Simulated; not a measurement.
**Sr2Ga4Pt3: a short molecular-dynamics run**

What does Sr2Ga4Pt3 do over 30 steps of 0.5 fs under a Langevin thermostat and barostat at 1200 K and 0 GPa? The cell is a defect cell of 9 atoms, taken as it stands, without a relaxation.

Method: DFT PBE, plane waves, PAW, scalar-relativistic, no spin polarisation.

## Step 1: The system as given

The cell holds 9 atoms (Ga4Pt3Sr2): a = 6.286 Å, b = 4.455 Å, c = 8.582 Å, α = 90.64°, β = 69.63°, γ = 111.59°.

Structure file:

```
CELL_PARAMETERS angstrom
-2.27063 2.16661 5.44684
4.45456 -0.02433 -0.02483
-0.04866 8.58196 0.01427
ATOMIC_POSITIONS crystal
Sr 0.01874 0.97192 0.98265
Sr 0.01895 0.06709 0.45719
Ga 0.74365 0.34899 0.27682
Ga 0.82224 0.42454 0.76476
Ga 0.23493 0.63426 0.18736
Ga 0.26951 0.52673 0.69378
Pt 0.52304 0.31900 0.63094
Pt 0.49740 0.34420 0.10121
Pt 0.45519 0.73461 0.37506
```

## Step 2: The run

input.yaml reads:

```yaml
crystal:
  lattice:
    - [-2.270629, 2.166614, 5.44684]
    - [4.454563, -0.024331, -0.024829]
    - [-0.048661, 8.581961, 0.014266]
  atoms:
    - { symbol: Sr, position: [0.018738, 0.97192, 0.982649] }
    - { symbol: Sr, position: [0.018947, 0.067091, 0.457192] }
    - { symbol: Ga, position: [0.743649, 0.348986, 0.276819] }
    - { symbol: Ga, position: [0.822237, 0.424539, 0.764756] }
    - { symbol: Ga, position: [0.234931, 0.634264, 0.187364] }
    - { symbol: Ga, position: [0.269512, 0.526734, 0.693777] }
    - { symbol: Pt, position: [0.523039, 0.319001, 0.630937] }
    - { symbol: Pt, position: [0.497396, 0.344205, 0.101208] }
    - { symbol: Pt, position: [0.455193, 0.73461, 0.375058] }
kpoints:
  mp_grid: { grid: [3, 4, 2] }
magnetization:
  spin_polarized: false
scf:
  occupations: { method: cold, width: 0.15 }
hamiltonian:
  pseudopotentials: { kind: paw }
  xc: pbe
basis:
  ecutwfc: 420
md:
  timestep: 0.5
  n_steps: 30
  ensemble: npt_langevin
  temperature: 1200.0
  initial_velocities: maxwell_boltzmann
  seed: 638474
  pressure: 0.0
```

Launch:

```
> dft run input.yaml --threads 2 --pin off --max-ram 2560MiB --backend cpu --events-out ev --progress --plain --runs-dir out
```

The program printed, cut to the lines that bear on the results:

```text
Warning: md: disabling space-group detection — thermal motion breaks the input geometry's symmetry, so no spatial operation reduces the k-mesh or symmetrises the density; time reversal is kept, so that k and −k are solved as one point where they differ and the mesh holds both, and exact [...]
Warning: RAYON_NUM_THREADS=2 ignored (pool sized by the plan → 2); use --threads N
[...]
Pseudopotentials: kind: paw
Pseudopotential: Sr, paw, valence charge 10, recommended cutoff 420 eV (normal), Sr.paw
Pseudopotential: Ga, paw, valence charge 13, recommended cutoff 420 eV (normal), Ga.paw
Pseudopotential: Pt, paw, valence charge 18, recommended cutoff 420 eV (normal), Pt.paw
Functional definition: PBE
[...]
Crystal: 9 atoms, lattice volume = 207.602 Å³
Basis set: ecut = 420 eV (smoothed over ±3.0 %; plane waves to 437.0 eV, density to 1747.9 eV), 4315 PW (Γ), exchange–correlation on 90×64×120 points (8 copies of the dense FFT grid, shifted against one another)
Bands: 76, of which v1, the nominal top of the filled ones, is band 63 counted from 1 (62 counted from 0)
Symmetry: 1 space group operations
k-points: 14 of 24 (time reversal used)
[...]
SCF iter   1: F=—  HF=-59792.475444 eV  |F-HF|=—  |Δ(HF+E_count)|=         —  Δρ=3.52e-3  dr2=4.31e-2  ethr=1.77e-3  ⟨swp⟩=8.4  Hψ=4588  notcnv=0  defer=2
[...]
md step     0: t =     0.00 fs  T =  1066.7 K  F+E_penalty+E_count = -59792.48187821 eV  E_kin = 1.240896 eV  conserved = -59791.79272833 eV  P_inst = 4.9918 GPa  V = 207.6021 Å³  selection 1  (10 SCF iters)
[...]
md step     1: t =     0.50 fs  T =  1071.5 K  F+E_penalty+E_count = -59792.43492140 eV  E_kin = 1.246470 eV  conserved = -59791.79271681 eV  P_inst = 5.1131 GPa  V = 207.6046 Å³  selection 1  (6 SCF iters)
[...]
md step     2: t =     1.00 fs  T =  1041.5 K  F+E_penalty+E_count = -59792.38856777 eV  E_kin = 1.211638 eV  conserved = -59791.79270840 eV  P_inst = 5.2118 GPa  V = 207.6020 Å³  selection 1  (6 SCF iters)
```

## Step 3: The output, continued

The log, continued, cut to the lines that bear on the results:

```text
[... from here on, the SCF cycles and remarks between the steps are left out ...]
md step     3: t =     1.50 fs  T =  1101.0 K  F+E_penalty+E_count = -59792.34255405 eV  E_kin = 1.280827 eV  conserved = -59791.79271007 eV  P_inst = 5.3690 GPa  V = 207.5840 Å³  selection 1  (6 SCF iters)
[...]
md step    10: t =     5.00 fs  T =   922.1 K  F+E_penalty+E_count = -59792.15275100 eV  E_kin = 1.072743 eV  conserved = -59791.79253462 eV  P_inst = 5.5198 GPa  V = 208.2463 Å³  selection 1  (6 SCF iters)
[...]
md step    17: t =     8.50 fs  T =   868.8 K  F+E_penalty+E_count = -59792.26231000 eV  E_kin = 1.010686 eV  conserved = -59791.79255288 eV  P_inst = 4.9115 GPa  V = 209.2948 Å³  selection 1  (4 SCF iters)
[...]
  atom   4  Ga     0.16068814     0.97700308    -1.18777466
  atom   5  Ga     0.84196786    -0.43095338     0.68820741
  atom   6  Ga     6.64283709     0.08804380    -4.49672372
  atom   7  Pt    -6.58347826    -0.77497364     4.88941900
  atom   8  Pt    -1.00268774    -0.34130819     0.46575946
[...]
--- Stress (GPa, compression-positive) ---
        6.096128      -0.606869      -6.341965
       -0.606869       0.360133       0.109519
       -6.341964       0.109519       0.186248
  P = ⅓ Tr σ = 2.2142 GPa (22.142 kbar)
--- MD trajectory: 30 steps, t = 0.0 → 15.0 fs ---
  final state: T = 1270.0 K   F+E_penalty+E_count = -59792.79336284 eV   E_kin = 1.477420 eV
  conserved energy: peak-to-peak 2.119e-4 eV (2.355e-5 eV/atom) over 15.0 fs
  cell: V = 212.6389 Å³ at the end; means of 31 rows, the approach among them: V = 209.3631 Å³, P_inst = 4.7155 GPa
  mean static stress (GPa): xx 8.2505  yy 1.3779  zz 2.7938  yz 0.5237  xz -7.5083  xy -0.6151
  the result is of one more SCF, on plane waves selected at the last cell: its energy does not rank with the rows'
```

Wall time 7.3 min (2 threads of Arm Neoverse N1, shared host); peak memory 0.74 GiB.

## Step 4: The trajectory

One step in 3; energies are changes from step 0; msd is the mean square displacement from the start, the centre of mass held:

```csv
time (fs),T (K),potential energy change (meV/atom),conserved energy change (meV/atom),volume (Å³/atom),pressure (GPa),msd Ga (Å²),msd Sr (Å²),msd Pt (Å²)
0.0,1067,0.0,0.00,23.07,5.0,0.000,0.000,0.000
1.5,1101,15.5,0.00,23.06,5.4,0.000,0.000,0.000
3.0,999,28.7,0.01,23.08,5.6,0.000,0.000,0.000
4.5,925,35.7,0.02,23.12,5.5,0.001,0.000,0.000
6.0,791,36.5,0.02,23.17,5.4,0.001,0.001,0.000
7.5,878,30.9,0.02,23.21,5.2,0.002,0.001,0.001
9.0,869,21.1,0.02,23.28,4.8,0.003,0.001,0.001
10.5,860,9.5,0.02,23.36,4.3,0.003,0.002,0.001
12.0,949,-4.9,0.01,23.44,3.9,0.004,0.002,0.002
13.5,1085,-19.5,0.01,23.53,3.4,0.005,0.002,0.002
15.0,1270,-34.6,0.00,23.63,3.0,0.007,0.003,0.003
```

time (fs), T (K) and a bar:
```
      0.0       1067 #################
      0.5       1071 ##################
      1.5       1101 ###################
      2.0       1036 ###############
      2.5       1069 #################
      3.5        975 ############
      4.0        971 ###########
      4.5        925 ########
      5.0        922 ########
      6.0        791 
      6.5        797 
      7.0        870 #####
      8.0        886 ######
      8.5        869 #####
      9.0        869 #####
     10.0        848 ####
     10.5        860 ####
     11.0        905 #######
     11.5        949 ##########
     12.5        954 ##########
     13.0        991 #############
     13.5       1085 ##################
     14.5       1192 #########################
     15.0       1270 ##############################
```

## Step 5: Snapshots as a file

Positions (Å) and forces (eV/Å):

```xyz
9
Lattice="-2.271 2.167 5.447 4.454 -0.024 -0.025 -0.049 8.582 0.014" Properties=species:S:1:pos:R:3:forces:R:3 pbc="T T T" time_fs=2.0 T=1036 dE=0.1847
Sr    4.240    8.454    0.093    0.189    0.186   -0.174
Sr    0.229    3.964    0.103   -1.147    0.366   -0.423
Ga   -0.149    3.972    4.043    0.314    0.653   -1.022
Ga   -0.013    8.327    4.485    0.148    0.954   -1.257
Ga    2.288    2.104    1.264    1.442   -1.045    0.175
Ga    1.696    6.523    1.489    7.665   -0.367   -5.345
Pt    0.205    6.534    2.847   -7.360   -0.979    6.110
Pt    0.403    1.937    2.698   -1.425   -0.576    0.735
Pt    2.216    4.196    2.468    0.175    0.808    1.201
9
Lattice="-2.272 2.168 5.450 4.457 -0.024 -0.025 -0.049 8.587 0.014" Properties=species:S:1:pos:R:3:forces:R:3 pbc="T T T" time_fs=4.0 T=971 dE=0.3060
Sr    4.245    8.467    0.094    0.195    0.126   -0.168
Sr    0.224    3.969    0.097   -1.095    0.339   -0.388
Ga   -0.148    3.968    4.042    0.291    0.672   -1.017
Ga   -0.014    8.325    4.493    0.151    0.973   -1.222
Ga    2.296    2.107    1.263    1.383   -0.963    0.226
Ga    1.697    6.524    1.512    8.243   -0.292   -5.897
Pt    0.207    6.533    2.847   -7.979   -0.949    6.576
Pt    0.407    1.936    2.696   -1.382   -0.567    0.706
Pt    2.213    4.207    2.470    0.193    0.661    1.185
9
Lattice="-2.273 2.169 5.454 4.460 -0.024 -0.025 -0.049 8.593 0.014" Properties=species:S:1:pos:R:3:forces:R:3 pbc="T T T" time_fs=5.5 T=890 dE=0.3316
Sr    4.249    8.477    0.095    0.209    0.082   -0.163
Sr    0.219    3.973    0.091   -1.048    0.320   -0.358
Ga   -0.146    3.968    4.041    0.269    0.678   -1.016
Ga   -0.013    8.326    4.499    0.151    0.979   -1.210
Ga    2.303    2.110    1.260    1.315   -0.894    0.285
Ga    1.702    6.525    1.525    8.459   -0.234   -6.095
Pt    0.207    6.534    2.848   -8.229   -0.921    6.721
Pt    0.410    1.936    2.696   -1.331   -0.551    0.669
Pt    2.210    4.217    2.474    0.205    0.541    1.165
9
Lattice="-2.275 2.171 5.458 4.464 -0.024 -0.025 -0.049 8.600 0.014" Properties=species:S:1:pos:R:3:forces:R:3 pbc="T T T" time_fs=7.5 T=878 dE=0.2778
Sr    4.254    8.490    0.097    0.227    0.030   -0.159
Sr    0.213    3.977    0.085   -0.986    0.301   -0.321
Ga   -0.142    3.970    4.040    0.247    0.678   -1.017
Ga   -0.011    8.326    4.507    0.150    0.983   -1.204
Ga    2.314    2.112    1.257    1.212   -0.805    0.374
Ga    1.713    6.526    1.540    8.426   -0.156   -6.052
Pt    0.205    6.534    2.850   -8.240   -0.891    6.623
Pt    0.412    1.937    2.696   -1.254   -0.523    0.616
Pt    2.208    4.229    2.478    0.219    0.383    1.140
9
Lattice="-2.279 2.174 5.466 4.470 -0.024 -0.025 -0.049 8.612 0.014" Properties=species:S:1:pos:R:3:forces:R:3 pbc="T T T" time_fs=9.5 T=850 dE=0.1585
Sr    4.262    8.508    0.099    0.240   -0.021   -0.158
Sr    0.207    3.984    0.078   -0.926    0.282   -0.284
Ga   -0.139    3.975    4.040    0.228    0.667   -1.023
Ga   -0.011    8.332    4.517    0.155    0.978   -1.207
Ga    2.327    2.116    1.255    1.102   -0.713    0.469
Ga    1.728    6.530    1.552    8.128   -0.085   -5.769
Pt    0.201    6.537    2.854   -7.983   -0.854    6.298
Pt    0.414    1.938    2.696   -1.170   -0.479    0.566
Pt    2.206    4.244    2.483    0.226    0.225    1.109
9
Lattice="-2.281 2.177 5.472 4.475 -0.024 -0.025 -0.049 8.621 0.014" Properties=species:S:1:pos:R:3:forces:R:3 pbc="T T T" time_fs=11.0 T=905 dE=0.0447
Sr    4.267    8.520    0.100    0.255   -0.056   -0.156
Sr    0.204    3.989    0.074   -0.884    0.263   -0.257
Ga   -0.136    3.979    4.040    0.213    0.656   -1.026
Ga   -0.010    8.336    4.523    0.156    0.980   -1.202
Ga    2.337    2.117    1.253    1.025   -0.639    0.534
Ga    1.741    6.531    1.561    7.802   -0.038   -5.478
Pt    0.198    6.541    2.858   -7.684   -0.828    5.968
Pt    0.416    1.939    2.695   -1.117   -0.444    0.534
Pt    2.205    4.253    2.489    0.233    0.106    1.084
9
Lattice="-2.285 2.180 5.481 4.482 -0.024 -0.025 -0.049 8.635 0.014" Properties=species:S:1:pos:R:3:forces:R:3 pbc="T T T" time_fs=13.0 T=991 dE=-0.1321
Sr    4.274    8.537    0.102    0.276   -0.094   -0.155
Sr    0.199    3.997    0.068   -0.828    0.234   -0.219
Ga   -0.132    3.988    4.041    0.193    0.634   -1.033
Ga   -0.011    8.344    4.533    0.159    0.977   -1.198
Ga    2.351    2.117    1.252    0.927   -0.543    0.614
Ga    1.759    6.535    1.571    7.244    0.020   -4.997
Pt    0.193    6.548    2.867   -7.157   -0.797    5.441
Pt    0.418    1.942    2.692   -1.054   -0.390    0.497
Pt    2.203    4.266    2.497    0.241   -0.040    1.049
9
Lattice="-2.289 2.184 5.491 4.490 -0.025 -0.025 -0.049 8.651 0.014" Properties=species:S:1:pos:R:3:forces:R:3 pbc="T T T" time_fs=15.0 T=1270 dE=-0.3115
Sr    4.282    8.554    0.104    0.295   -0.123   -0.158
Sr    0.195    4.008    0.062   -0.780    0.199   -0.179
Ga   -0.127    3.999    4.040    0.173    0.609   -1.030
Ga   -0.012    8.354    4.542    0.161    0.977   -1.188
Ga    2.364    2.115    1.251    0.842   -0.431    0.688
Ga    1.780    6.540    1.583    6.643    0.088   -4.497
Pt    0.188    6.556    2.878   -6.583   -0.775    4.889
Pt    0.421    1.947    2.690   -1.003   -0.341    0.466
Pt    2.200    4.281    2.506    0.253   -0.202    1.009
```

## Step 6: Results

| quantity | value |
| --- | --- |
| length | 30 steps of 0.5 fs |
| temperature, first and last step | 1067 and 1270 K |
| temperature, second half | mean 969 K, from 848 to 1270 K |
| potential energy, second half | +1 meV/atom from the start |
| largest change of the conserved energy | 0.02 meV/atom |
| volume, first and last step | 23.07 and 23.63 Å³/atom |
| mean square displacement, second half | Ga 0.004, Sr 0.002, Pt 0.002 Å² |

**Reading.** Against a set 1200 K the second half averages 969 K, going from 878 to 1270 K over that half. The conserved energy strays from its start by at most 0.02 meV/atom, under 0.1 % of the mean kinetic energy, so a step of 0.5 fs is short enough over this time. No atom gets farther than 0.13 Å from its start, with the drift of the whole removed, against a typical distance of 2.4 Å between sites at the start. The volume changes by +2.4 % from first to last step, and is still moving at the end, so it is no equilibrium value. 15 fs on 9 atoms is far too short and small for converged averages.
